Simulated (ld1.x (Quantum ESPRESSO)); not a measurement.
**Pseudopotential generation for Pt: TM, LDA (PW92)**

Do these settings give a usable potential? It is generated, then checked for transferability, scattering, ghosts and hardness.

The numbers are computed with ld1.x (Quantum ESPRESSO) 7.5 (LDA (PW92), scalar-relativistic, spin-unpolarised reference atom).

## Step 1: The design

Typed settings, in words:

| Property | Result |
| --- | --- |
| element | platinum (Pt, Z = 78) |
| type | norm-conserving Troullier–Martins (Kleinman–Bylander form) |
| frozen core | [Kr] 4d10 4f14 5s2 |
| valence charge | 16 |
| reference configuration | 5p6 5d9 6s1 6p0 |
| partial waves | 6s (bound): rc 1.80 bohr; 5d (bound): rc 1.45 bohr; 5p (bound): rc 1.20 bohr |
| local potential | the p channel |
| core correction | Bessel-smoothed model core inside 0.80 bohr |

The outer shells as boxes (Hund's rule for the drawing; the calculation is spin-unpolarised):

```
[Kr] core
4d [↑↓][↑↓][↑↓][↑↓][↑↓]
4f [↑↓][↑↓][↑↓][↑↓][↑↓][↑↓][↑↓]
5s [↑↓]
5p [↑↓][↑↓][↑↓]
5d [↑↓][↑↓][↑↓][↑↓][↑ ]
6s [↑ ]
6p [  ][  ][  ]
```

The nodes and maxima of the atom's own shells, from an earlier all-electron run, set the scale for the radii.

All-electron outer shells of the reference configuration (LDA (PW92), scalar-relativistic, ld1.x):

```csv
shell,level (eV),outermost node (bohr),outermost maximum (bohr)
5s,-102.20,0.49,0.87
4f,-70.50,–,0.38
5p,-56.29,0.53,0.98
5d,-6.38,0.57,1.26
6s,-5.96,1.14,2.38
6p,-0.96,1.36,3.55
```

## Step 2: The generation run

The input, Pt.in:

```
 &input
   title='Pt', zed=78., rel=1, dft='PW', iswitch=3,
   config='[Xe] 4f14 5d9 6s1 6p0',
   nld=3, rlderiv=1.95, eminld=-6.0, emaxld=5.0, deld=0.02
 /
 &inputp
   pseudotype=2, tm=.true., lloc=1,
   nlcc=.true., new_core_ps=.true., rcore=0.80,
   file_pseudopw='Pt.UPF', file_wfcaegen='ae.wfc', file_wfcncgen='nc.wfc', file_beta='beta', file_chi='chi'
 /
3
6S  1  0   1.00   0.00  1.80  1.80  0.0
5D  3  2   9.00   0.00  1.45  1.45  0.0
5P  2  1   6.00   0.00  1.20  1.20  0.0
 &test
   configts(1)='5p6 5d9 6s1 6p0'
 /
```

Command:

```
$ ld1.x < Pt.in > Pt.out
```

The output, Pt.out (without the banner and most projector matrices):

```text
     Program LD1 v.7.5
     --------------------------- All-electron run ----------------------------

     Pt
     scalar relativistic calculation

     atomic number is 78.00
     dft =PW   lsd =0 sic =0 latt =0  beta=0.20 tr2=1.0E-14
     Exchange-correlation= PW
                           (   1   4   0   0   0   0   0)
     mesh =1277 r(mesh) =  98.81913 a.u. xmin = -7.00 dx = 0.01250
     1 Ry =  13.60569312 eV, c = 137.03599908

     n l     nl                  e(Ry)          e(Ha)          e(eV)
     1 0     1S 1( 2.00)     -5760.5030     -2880.2515    -78375.6362
     2 0     2S 1( 2.00)     -1012.0599      -506.0300    -13769.7768
     2 1     2P 1( 6.00)      -877.3564      -438.6782    -11937.0422
     3 0     3S 1( 2.00)      -237.6995      -118.8497     -3234.0659
     3 1     3P 1( 6.00)      -198.4821       -99.2411     -2700.4867
     4 0     4S 1( 2.00)       -51.0298       -25.5149      -694.2955
     4 1     4P 1( 6.00)       -38.1658       -19.0829      -519.2724
     3 2     3D 1(10.00)      -155.9059       -77.9530     -2121.2084
     5 0     5S 1( 2.00)        -7.5117        -3.7559      -102.2019
     5 1     5P 1( 6.00)        -4.1370        -2.0685       -56.2861
     4 2     4D 1(10.00)       -22.5478       -11.2739      -306.7784
     4 3     4F 1(14.00)        -5.1819        -2.5909       -70.5032
     5 2     5D 1( 9.00)        -0.4686        -0.2343        -6.3754
     6 0     6S 1( 1.00)        -0.4382        -0.2191        -5.9617
     6 1     6P 1( 0.00)        -0.0703        -0.0352        -0.9569

     final scf error:  5.5E-15 reached in  42 iterations

     Etot =  -36806.472164 Ry,  -18403.236082 Ha, -500777.565210 eV

     Ekin =   41049.495854 Ry,   20524.747927 Ha,  558506.843446 eV
     Encl =  -91491.681938 Ry,  -45745.840969 Ha,-1244807.747749 eV
     Eh   =   14323.561215 Ry,    7161.780608 Ha,  194881.978322 eV
     Exc  =    -687.847296 Ry,    -343.923648 Ha,   -9358.639229 eV

     normalization and overlap integrals

     s(1S/1S) =  1.000000  <r> =   0.0172  <r2> =    0.0004  r(max) =   0.0106
     s(2S/2S) =  1.000000  <r> =   0.0724  <r2> =    0.0062  r(max) =   0.0612
     s(2P/2P) =  1.000000  <r> =   0.0652  <r2> =    0.0052  r(max) =   0.0507
     s(3S/3S) =  1.000000  <r> =   0.1872  <r2> =    0.0401  r(max) =   0.1726
     s(3P/3P) =  1.000000  <r> =   0.1883  <r2> =    0.0411  r(max) =   0.1726
     s(4S/4S) =  1.000000  <r> =   0.4153  <r2> =    0.1947  r(max) =   0.3890
     s(4P/4P) =  1.000000  <r> =   0.4422  <r2> =    0.2223  r(max) =   0.4089
     s(3D/3D) =  1.000000  <r> =   0.1705  <r2> =    0.0340  r(max) =   0.1396
     s(5S/5S) =  1.000000  <r> =   0.9512  <r2> =    1.0161  r(max) =   0.8657
     s(5P/5P) =  1.000000  <r> =   1.1036  <r2> =    1.3803  r(max) =   0.9810
     s(4D/4D) =  1.000000  <r> =   0.4685  <r2> =    0.2538  r(max) =   0.4193
     s(4F/4F) =  1.000000  <r> =   0.5162  <r2> =    0.3248  r(max) =   0.3842
     s(5D/5D) =  1.000000  <r> =   1.7006  <r2> =    3.5226  r(max) =   1.2596
     s(6S/6S) =  1.000000  <r> =   2.9042  <r2> =    9.7060  r(max) =   2.3828
     s(6P/6P) =  1.000000  <r> =   4.7777  <r2> =   27.5023  r(max) =   3.5548

     ------------------------ End of All-electron run ------------------------

     --------------------- Generating NC pseudopotential ---------------------

      Generating local pot.: lloc=1, matching radius rcloc =   1.2000

      Computing core charge for nlcc:

       r > 0.80 : true rho core
      Core charge pseudized with two Bessel functions
      Integrated core pseudo-charge :  27.44

      Wfc   6S  rcut= 1.810  Using Troullier-Martins method

      Wfc   5D  rcut= 1.445  Using Troullier-Martins method

     ------------------- End of pseudopotential generation -------------------

     [... the all-electron block is printed once more ...]


     Computing logarithmic derivative in   1.93878
     Computing logarithmic derivative in   1.93878
     Computing the partial wave expansion
     R is outside the sphere for l=    0 j= 0.00
       no projector for channel:   1
     R is outside the sphere for l=    2 j= 0.00

     ---------------------- Testing the pseudopotential ----------------------

     Pt
     scalar relativistic calculation

     atomic number is 78.00   valence charge is 16.00
     dft =PW   lsd =0 sic =0 latt =0  beta=0.20 tr2=1.0E-14
     mesh =1277 r(mesh) =  98.81913 xmin = -7.00 dx = 0.01250

     n l     nl             e AE (Ry)        e PS (Ry)    De AE-PS (Ry)
     2 1     5P   1( 6.00)       -4.13695       -4.13702        0.00007
     3 2     5D   1( 9.00)       -0.46858       -0.46858       -0.00000
     1 0     6S   1( 1.00)       -0.43818       -0.43817       -0.00000
     3 1     6P   1( 0.00)       -0.07033       -0.07170        0.00136

     eps = 9.2E-15  iter = 15

     Etot =  -36806.472164 Ry,  -18403.236082 Ha, -500777.565210 eV
     Etotps =  -280.026112 Ry,    -140.013056 Ha,   -3809.949350 eV

     Ekin =      68.921052 Ry,      34.460526 Ha,     937.718684 eV
     Encl =    -376.161654 Ry,    -188.080827 Ha,   -5117.940029 eV
     Ehrt =     152.616342 Ry,      76.308171 Ha,    2076.451120 eV
     Ecxc =    -127.259931 Ry,     -63.629966 Ha,   -1731.459569 eV
     (Ecc =    -101.859125 Ry,     -50.929563 Ha,   -1385.863998 eV)
     Epseu=       1.858078 Ry,       0.929039 Ha,      25.280444 eV

     ---------------------- End of pseudopotential test ----------------------
```

Wall time 2.1 s (1 thread, shared host). (Generation and the later configuration tests together.)

Partial waves on a coarse radial grid (AE all-electron, PS pseudo):

| r (bohr) | 5p AE | 5p PS |
| --- | --- | --- |
| 0.090 | 0.1721 | 0.0133 |
| 0.180 | 0.2474 | 0.0538 |
| 0.270 | -0.3869 | 0.1227 |
| 0.360 | -0.5965 | 0.2219 |
| 0.450 | -0.3539 | 0.3521 |
| 0.540 | 0.0690 | 0.5105 |
| 0.630 | 0.4797 | 0.6861 |
| 0.720 | 0.7942 | 0.8585 |
| 0.810 | 0.9948 | 1.0006 |
| 0.900 | 1.0947 | 1.0889 |
| 0.990 | 1.1170 | 1.1142 |
| 1.080 | 1.0854 | 1.0850 |
| 1.170 | 1.0196 | 1.0196 |
| 1.260 | 0.9348 | 0.9348 |
| 1.350 | 0.8416 | 0.8416 |
| 1.440 | 0.7474 | 0.7474 |
| 1.530 | 0.6567 | 0.6567 |
| 1.620 | 0.5721 | 0.5721 |
| 1.710 | 0.4952 | 0.4952 |
| 1.800 | 0.4263 | 0.4263 |
| 1.890 | 0.3654 | 0.3654 |
| 1.980 | 0.3121 | 0.3121 |
| 2.070 | 0.2657 | 0.2657 |
| 2.160 | 0.2257 | 0.2257 |
| 2.250 | 0.1913 | 0.1913 |
| 2.340 | 0.1619 | 0.1619 |

(Part 1 of 2 ends here.)
